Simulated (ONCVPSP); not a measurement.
# An ONCV potential for actinium, from input to tests

Task: generate the file, and judge it by its errors in other configurations, its logarithmic derivatives, its ghosts and its cutoff.

The numbers are computed with ONCVPSP 4.0.1 (PBE, scalar-relativistic, spin-unpolarised reference atom).

**1. Settings**

The settings as typed:

| Property | Result |
| --- | --- |
| element | actinium (Ac, Z = 89) |
| type | optimised norm-conserving Vanderbilt (ONCV) |
| frozen core | [Xe] 4f14 |
| valence charge | 21 |
| reference configuration | 5d10 6s2 6p6 6d1 7s2 |
| partial waves | 6s+7s: rc 2.70 bohr, ncon 4, nbas 8, qcut 5.9 1/bohr, 3 projectors, debl 2.4 Ha; 6p: rc 2.05 bohr, ncon 3, nbas 7, qcut 4.2 1/bohr, 2 projectors, debl 3.8 Ha; 5d+6d: rc 1.70 bohr, ncon 4, nbas 9, qcut 9.6 1/bohr, 2 projectors; f scattering state at 0.1 Ha: rc 2.70 bohr, ncon 5, nbas 10, qcut 4.1 1/bohr, 2 projectors, debl 2.4 Ha |
| local potential | polynomial inside 1.65 bohr (lpopt 5, dvloc0 6 Ha) |
| core correction | Teter function fitted to the true core (icmod 2), fcfact 0.6 |

The nodes and maxima of the atom's own shells, from an earlier all-electron run, set the scale for the radii.

All-electron outer shells of the reference configuration (PBE, scalar-relativistic, ld1.x):

```json
{"shell": "5p", "level (eV)": "-175.13", "outermost node (bohr)": "0.43", "outermost maximum (bohr)": "0.75"}
{"shell": "5d", "level (eV)": "-80.13", "outermost node (bohr)": "0.45", "outermost maximum (bohr)": "0.86"}
{"shell": "6s", "level (eV)": "-40.59", "outermost node (bohr)": "0.84", "outermost maximum (bohr)": "1.45"}
{"shell": "6p", "level (eV)": "-20.12", "outermost node (bohr)": "0.95", "outermost maximum (bohr)": "1.75"}
{"shell": "7s", "level (eV)": "-3.94", "outermost node (bohr)": "1.90", "outermost maximum (bohr)": "3.76"}
{"shell": "6d", "level (eV)": "-2.25", "outermost node (bohr)": "1.17", "outermost maximum (bohr)": "2.65"}
{"shell": "7p", "level (eV)": "-1.18", "outermost node (bohr)": "2.40", "outermost maximum (bohr)": "5.20"}
```

**2. The generation run**

File Ac.dat:

```
# ATOM AND REFERENCE CONFIGURATION
# atsym  z   nc   nv     iexc    psfile
  Ac 89.00   12    5        4      upf
#
#   n    l    f
    1    0    2.00
    2    0    2.00
    2    1    6.00
    3    0    2.00
    3    1    6.00
    3    2   10.00
    4    0    2.00
    4    1    6.00
    4    2   10.00
    4    3   14.00
    5    0    2.00
    5    1    6.00
    5    2   10.00
    6    0    2.00
    6    1    6.00
    6    2    1.00
    7    0    2.00
#
# PSEUDOPOTENTIAL AND OPTIMIZATION
# lmax
    3
#
#   l,   rc,      ep,       ncon, nbas, qcut
    0    2.70    0.00    4    8    5.90
    1    2.05    0.00    3    7    4.20
    2    1.70    0.00    4    9    9.60
    3    2.70    0.10    5   10    4.10
#
# LOCAL POTENTIAL
# lloc, lpopt,  rc(5),   dvloc0
    4    5    1.65    6.00
#
# VANDERBILT-KLEINMAN-BYLANDER PROJECTORs
# l, nproj, debl
    0    3    2.40
    1    2    3.80
    2    2    3.30
    3    2    2.40
#
# MODEL CORE CHARGE
# icmod, fcfact, rcfact
    2    0.60    0.80
#
# LOG DERIVATIVE ANALYSIS
# epsh1, epsh2, depsh
   -4.00    5.00    0.02
#
# OUTPUT GRID
# rlmax, drl
    6.00    0.01
#
# TEST CONFIGURATIONS
# ncnf
    4
# nvcnf
#   n    l    f
    5
    5    2   10.00
    6    0    2.00
    6    1    6.00
    6    2    1.00
    7    0    1.00
#
    5
    5    2   10.00
    6    0    2.00
    6    1    6.00
    6    2    1.00
    7    0    0.00
#
    5
    5    2   10.00
    6    0    2.00
    6    1    6.00
    6    2    0.00
    7    0    0.00
#
    6
    5    2   10.00
    6    0    2.00
    6    1    6.00
    6    2    1.00
    7    0    0.00
    7    1    2.00
#
```

Run with:

```
oncvpsp.x < Ac.dat > Ac.out
```

The output, Ac.out (without the consistency checks and plot data):

```text
ONCVPSP  (Optimized Norm-Conservinng Vanderbilt PSeudopotential)
scalar-relativistic version 4.0.1

#   n    l    f        energy (Ha)
    1    0    2.00    -3.9367596E+03
    2    0    2.00    -7.2674669E+02
    2    1    6.00    -6.0996297E+02
    3    0    2.00    -1.8122699E+02
    3    1    6.00    -1.4853843E+02
    3    2   10.00    -1.1881101E+02
    4    0    2.00    -4.5031285E+01
    4    1    6.00    -3.4345182E+01
    4    2   10.00    -2.3124342E+01
    4    3   14.00    -1.1052745E+01
    5    0    2.00    -9.6571554E+00
    5    1    6.00    -6.4360339E+00
    5    2   10.00    -2.9446859E+00
    6    0    2.00    -1.4915869E+00
    6    1    6.00    -7.3944880E-01
    6    2    1.00    -8.2770368E-02
    7    0    2.00    -1.4497874E-01

Reference configufation results
  iterations    26
  all-electron total energy (Ha)   -2.57038766D+04

Begin loop to  construct optimized pseudo wave functions
and semi-local pseudopoentials for all angular momenta

   Wellstate for l =  0  n =  9
     eigenvalue =   2.2550
     asymptotic potential =   2.7550
     half-point radius =  4.6636

Calculating optimized projector #   1

 for l=   0

    Fraction of norm inside rc  0.969648
    Optimizing pswf for qcut=   5.90 a_B^-1,  ecut=  17.38 Ha
    Residual kinetic energy error=  1.47D-08 Ha

    Energy error per electron        Cutoff
         Ha          eV             Ha
         0.01000     0.27211        6.99
         0.00100     0.02721        9.48
         0.00010     0.00272       11.48
         0.00001     0.00027       13.20

Calculating optimized projector #   2

 for l=   0

    Fraction of norm inside rc  0.098845
    Optimizing pswf for qcut=   5.90 a_B^-1,  ecut=  17.38 Ha
    Residual kinetic energy error=  1.05D-08 Ha

    Energy error per electron        Cutoff
         Ha          eV             Ha
         0.01000     0.27211        5.74
         0.00100     0.02721        8.82
         0.00010     0.00272       11.21
         0.00001     0.00027       13.21

Calculating optimized projector #   3

 for l=   0

    Fraction of norm inside rc  0.161549
    Optimizing pswf for qcut=   5.90 a_B^-1,  ecut=  17.38 Ha
    Residual kinetic energy error=  1.87D-07 Ha

    Energy error per electron        Cutoff
         Ha          eV             Ha
         0.01000     0.27211        9.50
         0.00100     0.02721       12.29
         0.00010     0.00272       14.04
         0.00001     0.00027       15.56

   Wellstate for l =  1  n =  8
     eigenvalue =   3.0606
     asymptotic potential =   3.5606
     half-point radius =  3.2548

Calculating optimized projector #   1

 for l=   1

    Fraction of norm inside rc  0.588024
    Optimizing pswf for qcut=   4.21 a_B^-1,  ecut=   8.85 Ha
    Residual kinetic energy error=  1.04D-03 Ha

    Energy error per electron        Cutoff
         Ha          eV             Ha
         0.01000     0.27211        5.41
         0.00100     0.02721        9.26
         0.00010     0.00272       37.48
         0.00001     0.00027       71.22

Calculating optimized projector #   2

 for l=   1

    Fraction of norm inside rc  0.128903
    Optimizing pswf for qcut=   4.21 a_B^-1,  ecut=   8.85 Ha
    Residual kinetic energy error=  2.63D-02 Ha

    Energy error per electron        Cutoff
         Ha          eV             Ha
         0.01000     0.27211       10.37
         0.00100     0.02721       34.94
         0.00010     0.00272       53.27
         0.00001     0.00027       88.39

Calculating optimized projector #   1

 for l=   2

    Fraction of norm inside rc  0.970928
    Optimizing pswf for qcut=   9.59 a_B^-1,  ecut=  45.99 Ha
    Residual kinetic energy error=  5.38D-07 Ha

    Energy error per electron        Cutoff
         Ha          eV             Ha
         0.01000     0.27211       28.22
         0.00100     0.02721       33.84
         0.00010     0.00272       38.19
         0.00001     0.00027       41.75

Calculating optimized projector #   2

 for l=   2

    Fraction of norm inside rc  0.056326
    Optimizing pswf for qcut=   9.59 a_B^-1,  ecut=  45.99 Ha
    Residual kinetic energy error=  2.43D-07 Ha

    Energy error per electron        Cutoff
         Ha          eV             Ha
         0.01000     0.27211       22.48
         0.00100     0.02721       29.64
         0.00010     0.00272       35.59
         0.00001     0.00027       40.21

WARNING wellstate: localized bound state found for n= 5 l= 3
WARNING this state with energy  0.00110515
WARNING will be used for the first projector

   Wellstate for l =  3  n =  8
     eigenvalue =   2.4011
     asymptotic potential =   2.9011
     half-point radius =  5.0698

Calculating optimized projector #   1

 for l=   3

    Fraction of norm inside rc  0.753073
    Optimizing pswf for qcut=   4.10 a_B^-1,  ecut=   8.39 Ha
    Residual kinetic energy error=  6.21D-02 Ha

    Energy error per electron        Cutoff
         Ha          eV             Ha
         0.01000     0.27211       31.16
         0.00100     0.02721       56.06
         0.00010     0.00272       81.63

Calculating optimized projector #   2

 for l=   3

    Fraction of norm inside rc  0.209906
    Optimizing pswf for qcut=   4.10 a_B^-1,  ecut=   8.39 Ha
    Residual kinetic energy error=  4.15D-01 Ha

    Energy error per electron        Cutoff
         Ha          eV             Ha
         0.01000     0.27211       45.72
         0.00100     0.02721       68.65
         0.00010     0.00272       74.97
         0.00001     0.00027       86.69

Construct Vanderbilt / Kleinmman-Bylander projectors

B matrix Hermiticity error, ll=   0
   1   2    1.1116E-04
   1   3    4.0261E-04
   2   3   -1.1115E-04

  Orthonormal projector coefficients  1.3443E+01  9.9290E-01  5.7296E-01

B matrix Hermiticity error, ll=   1
   1   2   -4.5104E-04

  Orthonormal projector coefficients  3.9697E+00  1.1416E+00

B matrix Hermiticity error, ll=   2
   1   2    4.0930E-04

  Orthonormal projector coefficients -9.2277E+00 -2.8516E+00

B matrix Hermiticity error, ll=   3
   1   2    1.7955E-04

  Orthonormal projector coefficients -5.9260E+00 -2.7733E+00

Model core correction analysis
  based on d2Exc/dn_idn_j

d2excae - all-electron derivatives

   -2.498476D-02   -9.088904D-03   -4.427930D-03   -8.793097D-04
   -8.499451D-04
   -9.088707D-03   -2.400553D-02   -1.917615D-02   -4.798651D-03
   -1.555700D-03
   -4.427832D-03   -1.917606D-02   -2.098696D-02   -9.596428D-03
   -3.182762D-03
   -8.792991D-04   -4.798462D-03   -9.596299D-03   -1.637827D-02
   -1.598798D-02
   -8.499503D-04   -1.555406D-03   -3.181890D-03   -1.598486D-02
   -2.197228D-02

d2excps - pseudofunction derivatives with no core correction

   -3.773864D-02   -1.468287D-02   -6.555033D-03   -1.518712D-03
   -1.407608D-03
   -1.468288D-02   -2.230688D-02   -1.872281D-02   -4.841945D-03
   -1.477244D-03
   -6.555032D-03   -1.872268D-02   -2.082631D-02   -9.533669D-03
   -3.202951D-03
   -1.518745D-03   -4.841751D-03   -9.533554D-03   -1.641309D-02
   -1.600845D-02
   -1.407640D-03   -1.476953D-03   -3.202075D-03   -1.600532D-02
   -2.196257D-02

rms 2nd derivative error    3.092489E-03

amplitude prefactor, scale prefactor
    7.0944    1.2993

d2excps - pseudofunction derivatives with core correction

   -2.494964D-02   -1.222535D-02   -5.937172D-03   -9.081213D-04
   -1.111338D-03
   -1.222526D-02   -2.157705D-02   -1.848210D-02   -4.757553D-03
   -1.393432D-03
   -5.937143D-03   -1.848192D-02   -2.073938D-02   -9.518722D-03
   -3.176370D-03
   -9.081115D-04   -4.757349D-03   -9.518599D-03   -1.637454D-02
   -1.599859D-02
   -1.111348D-03   -1.393130D-03   -3.175492D-03   -1.599547D-02
   -2.195254D-02

rms 2nd derivative error    1.120031E-03

Pseudoatom total energy -158.775073

Diagnostic tests using Vanderbilt-Kleinman-Bylander pseudopotentials
  1 or more projectors used as specified by nproj input data

   l    rcore       rmatch      e in        delta e   norm test  slope test

   0   2.7000004   2.7819783  -1.4915869   0.0000009   1.0001259   1.0001185
   0   2.7000004   2.7819783  -0.1449787   0.0000008   1.0000215   1.0000172
   0   2.7000004   2.7819783   2.2550213   0.0000038   1.0002655   1.0002655

   1   2.0504856   2.1127428  -0.7394488   0.0000682   1.0000928   1.0002950
   1   2.0504856   2.1127428   3.0605512   0.0003257   1.0003079   1.0003079

   2   1.7034105   1.7551297  -2.9446859  -0.0000032   1.0003540   1.0003579
   2   1.7034105   1.7551297  -0.0827704   0.0000113   1.0000836   1.0000695

   3   2.7000004   2.7819783   0.0011051   0.0000001   1.0001098   1.0001098
   3   2.7000004   2.7819783   2.4011051   0.0000034   1.0001248   1.0001248

 Testing for bound ghosts
   n   l    E NL Schr. Eq   E Basis Diag.   E Cutoff

   1   0       -1.491586       -1.491573     48.23
   2   0       -0.144978       -0.135498     48.23

   2   1       -0.739381       -0.739226     52.79

   3   2       -2.944689       -2.944672    153.80
   4   2       -0.082759       -0.017718    153.80

 Testing for highly-localized positive-energy ghosts
       l    <radius>/rc     E Basis Diag.   E Cutoff

       0        0.269246       15.366396     48.23  WARNING - GHOST(+)

Test configuration 0

   n   l     f        eae           eps        diff
   1   0  2.0000-3936.75964276
   2   0  2.0000 -726.74668647
   2   1  6.0000 -609.96296862
   3   0  2.0000 -181.22699204
   3   1  6.0000 -148.53842503
   3   2 10.0000 -118.81100840
   4   0  2.0000  -45.03128508
   4   1  6.0000  -34.34518221
   4   2 10.0000  -23.12434158
   4   3 14.0000  -11.05274549
   5   0  2.0000   -9.65715540
   5   1  6.0000   -6.43603385
   5   2 10.0000   -2.94468589   -2.94468909   -3.20D-06
   6   0  2.0000   -1.49158693   -1.49158604    8.90D-07
   6   1  6.0000   -0.73944880   -0.73938061    6.82D-05
   6   2  1.0000   -0.08277037   -0.08275912    1.13D-05
   7   0  2.0000   -0.14497874   -0.14497790    8.40D-07

    Total energies and differences
      AE_ref= -2.57038766D+04  AE_tst= -2.57038766D+04  dif=  0.00D+00
      PS_ref= -1.58775073D+02  PS_tst= -1.58775073D+02  dif= -1.79D-11
      PSP excitation error=  1.79D-11

Test configuration 1

   n   l     f        eae           eps        diff
   1   0  2.0000-3936.97444227
   2   0  2.0000 -726.96091656
   2   1  6.0000 -610.17719622
   3   0  2.0000 -181.44124361
   3   1  6.0000 -148.75267554
   3   2 10.0000 -119.02522792
   4   0  2.0000  -45.24551349
   4   1  6.0000  -34.55939204
   4   2 10.0000  -23.33852785
   4   3 14.0000  -11.26693063
   5   0  2.0000   -9.87109469
   5   1  6.0000   -6.64983989
   5   2 10.0000   -3.15813610   -3.15855046   -4.14D-04
   6   0  2.0000   -1.70407783   -1.70433416   -2.56D-04
   6   1  6.0000   -0.95085297   -0.95078147    7.15D-05
   6   2  1.0000   -0.27369279   -0.27365668    3.61D-05
   7   0  1.0000   -0.31870128   -0.31873006   -2.88D-05

    Total energies and differences
      AE_ref= -2.57038766D+04  AE_tst= -2.57036466D+04  dif=  2.30D-01
      PS_ref= -1.58775073D+02  PS_tst= -1.58544961D+02  dif=  2.30D-01
      PSP excitation error= -7.74D-05

Test configuration 2

   n   l     f        eae           eps        diff
   1   0  2.0000-3937.22573634
   2   0  2.0000 -727.21147405
   2   1  6.0000 -610.42774363
   3   0  2.0000 -181.69177052
   3   1  6.0000 -149.00319744
   3   2 10.0000 -119.27572272
   4   0  2.0000  -45.49592035
   4   1  6.0000  -34.80975974
   4   2 10.0000  -23.58885545
   4   3 14.0000  -11.51725124
   5   0  2.0000  -10.12084807
   5   1  6.0000   -6.89931924
   5   2 10.0000   -3.40697541   -3.40817242   -1.20D-03
   6   0  2.0000   -1.95050922   -1.95118464   -6.75D-04
   6   1  6.0000   -1.19388860   -1.19381156    7.70D-05
   6   2  1.0000   -0.49092224   -0.49087463    4.76D-05

    Total energies and differences
      AE_ref= -2.57038766D+04  AE_tst= -2.57032332D+04  dif=  6.43D-01
      PS_ref= -1.58775073D+02  PS_tst= -1.58131367D+02  dif=  6.44D-01
      PSP excitation error= -2.47D-04

Test configuration 3

psatom: WARNING lschvkbb convergence error n,l,iter=   4   2   4
ea(ii),et,emin,emax -8.947339E-02 -9.842073E-02 -9.842073E-02 -9.842073E-02
run_config: WARNING for fully non-local PS atom, stg. 1
 WARNING no output for configuration 4

Test configuration 4

   n   l     f        eae           eps        diff
   1   0  2.0000-3936.85436001
   2   0  2.0000 -726.84102813
   2   1  6.0000 -610.05724867
   3   0  2.0000 -181.32156988
   3   1  6.0000 -148.63299458
   3   2 10.0000 -118.90555041
   4   0  2.0000  -45.12591747
   4   1  6.0000  -34.43978888
   4   2 10.0000  -23.21892311
   4   3 14.0000  -11.14733510
   5   0  2.0000   -9.75150482
   5   1  6.0000   -6.53016317
   5   2 10.0000   -3.03834499   -3.03974593   -1.40D-03
   6   0  2.0000   -1.58458003   -1.58481692   -2.37D-04
   6   1  6.0000   -0.82965696   -0.82932339    3.34D-04
   6   2  1.0000   -0.14790074   -0.14775342    1.47D-04
   7   1  2.0000   -0.08318981   -0.08320849   -1.87D-05

    Total energies and differences
      AE_ref= -2.57038766D+04  AE_tst= -2.57036626D+04  dif=  2.14D-01
      PS_ref= -1.58775073D+02  PS_tst= -1.58561169D+02  dif=  2.14D-01
      PSP excitation error=  1.06D-04
```

Wall time 5.2 s (1 thread of Intel Xeon 6975P-C, shared host).

The projector energies used in the f channel were 0.001, 2.401 Ha; the program set a typed value aside.

Partial waves on a coarse radial grid (AE all-electron, PS pseudo):

```
r (bohr)    6p AE   6p PS    6s AE   6s PS
   0.135  -0.1757  0.0084  -0.2086  0.0470
   0.270   0.2901  0.0333   0.3567  0.1050
   0.405   0.0208  0.0741  -0.1182  0.1816
   0.540  -0.3523  0.1307  -0.5094  0.2797
   0.675  -0.4372  0.2034  -0.4260  0.3960
   0.810  -0.2786  0.2911  -0.0748  0.5216
   0.945  -0.0120  0.3896   0.3169  0.6446
   1.080   0.2621  0.4917   0.6311  0.7521
   1.215   0.4924  0.5895   0.8341  0.8330
   1.350   0.6617  0.6767   0.9348  0.8803
   1.485   0.7708  0.7487   0.9564  0.8915
   1.620   0.8279  0.8012   0.9233  0.8692
   1.755   0.8437  0.8284   0.8564  0.8193
   1.890   0.8289  0.8252   0.7714  0.7496
   2.025   0.7928  0.7927   0.6797  0.6688
   2.160   0.7430  0.7430   0.5888  0.5842
   2.295   0.6856  0.6856   0.5032  0.5018
   2.430   0.6249  0.6249   0.4256  0.4252
   2.565   0.5640  0.5640   0.3568  0.3567
   2.700   0.5050  0.5050   0.2970  0.2970
   2.835   0.4494  0.4494   0.2458  0.2458
   2.970   0.3978  0.3978   0.2025  0.2025
   3.105   0.3506  0.3506   0.1662  0.1662
   3.240   0.3079  0.3079   0.1359  0.1359
   3.375   0.2696  0.2696   0.1109  0.1109
   3.510   0.2355  0.2355   0.0902  0.0902
```

Densities times 4π (e/bohr³); a dash where the program caps the true core:

```csv
r (bohr),pseudo valence,true core,model core
0.135,0.4941,–,146.4
0.405,10.09,–,98.43
0.675,23.41,53.94,43.07
0.945,17.18,11.26,11.25
1.215,7.597,1.844,1.414
1.485,3.645,0.2592,0.03647
1.755,2.156,0.03408,0.002852
2.025,1.279,0.004368,0.0006213
2.295,0.7267,0.0005535,0.0001085
2.565,0.4201,6.996e-05,4.289e-05
2.835,0.2557,8.829e-06,9.965e-06
3.105,0.1667,1.127e-06,5.528e-06
3.375,0.116,1e-07,0
```

**3. The configuration tests of the same run**

1 test gave no usable energy difference (5d10 6s2 6p6 6d0 7s0).

The tests as a table, with energies relative to 5d10 6s2 6p6 6d1 7s2.

```csv
valence configuration,charge,ΔE all-electron (eV),error AE − PS (meV)
5d10 6s2 6p6 6d1 7s1,+1,6.260,-2.1
5d10 6s2 6p6 6d1 7s0,+2,17.509,-6.7
5d10 6s2 6p6 6d1 7s0 7p2,0,5.824,+2.9
```

**4. Logarithmic derivatives**

Taken from the files of the generation run. The phase is arctan(r·R′/R) of the radial function R, unwrapped, with energies in Ha. A pole is an energy at which the radial function vanishes at the test radius. The pseudo phase is shifted by a multiple of π to meet the all-electron one at the reference energy. Levels narrower than the energy grid can be missing from the poles. The last column is the largest difference on the grid between −0.5 and +0.5 Ha.

| channel | radius (bohr) | reference (Ha) | poles AE | poles PS | window around the reference with phases within 0.05 rad (Ha) | largest difference near zero (rad) |
| --- | --- | --- | --- | --- | --- | --- |
| s | 2.73 | -0.14 | -1.37, 2.27 | -1.37, 2.27 | the whole range | 0.000 |
| p | 2.08 | -0.74 | 0.75 | 0.74 | the whole range | 0.001 |
| d | 1.72 | -0.08 | -2.69 | -2.69 | the whole range | 0.000 |
| f | 2.73 | 0.00 | 0.19, 2.73 | 0.19, 2.73 | below 0.9 | 0.004 |

Phases (rad) along the scan:

```
E (Ha)    f AE    f PS    s AE    s PS
 -3.98   1.425   1.425   1.401   1.401
 -3.50   1.414   1.414   1.382   1.382
 -3.02   1.401   1.401   1.355   1.355
 -2.54   1.384   1.383   1.310   1.310
 -2.06   1.360   1.360   1.195   1.195
 -1.58   1.325   1.325  -0.935  -0.935
 -1.10   1.265   1.265  -1.736  -1.736
 -0.62   1.121   1.122  -1.918  -1.918
 -0.14  -0.178  -0.175  -2.305  -2.305
  0.34  -1.727  -1.723  -3.691  -3.691
  0.82  -2.302  -2.271  -4.381  -4.381
  1.30  -4.033  -4.003  -4.566  -4.566
  1.78  -4.495  -4.492  -4.653  -4.653
  2.26  -4.634  -4.634  -4.711  -4.711
  2.74  -4.714  -4.713  -4.761  -4.761
  3.22  -4.786  -4.780  -4.819  -4.819
  3.70  -4.889  -4.859  -4.913  -4.913
  4.18  -5.194  -5.003  -5.176  -5.176
  4.66  -7.073  -5.497  -6.755  -6.754
```

**5. Convergence and ghost test**

Read off the output, the cutoffs (Ha) at which the residual kinetic energy of the hardest occupied pseudo-wave falls to 1 and 0.1 mHa per electron: 34 Ha and 38 Ha.

The program's own ghost test: no bound ghost flagged; GHOST(+) flagged for s at 418.1 eV.

Cutoff (Ha) at which the first wave of each channel reaches a given error (Ha per electron):

```
  error     s     p     d     f
1.0e-02   7.0   5.4  28.2  31.2
3.2e-03   8.3   7.3  31.2  50.9
1.0e-03   9.5   9.3  33.8  56.1
3.2e-04  10.5  22.3  36.2  59.7
1.0e-04  11.5  37.5  38.2  81.6
```

**6. Summary of results**

| quantity | value |
| --- | --- |
| cutoffs for 1 and 0.1 mHa per electron, occupied waves | 34 Ha and 38 Ha |
| bound ghosts | none found |
| GHOST(+) flags | s at 418 eV |
| largest test error (AE − PS) | -6.7 meV, for 5d10 6s2 6p6 6d1 7s0 (1 test unsolved) |
| largest phase difference near zero energy, channels read | 0.004 rad |
| rms error of d²Exc/dn², without and with the model core | 3.09 and 1.12 mHa |
| projector energies reset by the program | f: 0.001, 2.401 Ha |

What this shows: By total energies transferability is good where solved: the largest error is 6.7 meV on 17.5 eV, for 5d10 6s2 6p6 6d1 7s0. Of the tests 1 gave no usable energy difference, which is a warning in itself. By its cutoff, 34 Ha for the looser tolerance, it is of middling hardness. That counts occupied waves only; other projectors can need more. No bound ghost shows below the valence levels. Near zero energy the phases of the channels with partial waves agree within 0.004 rad. The program also flags highly localised states, GHOST(+) (s). These are tests on the free atom; a crystal test is still owed.
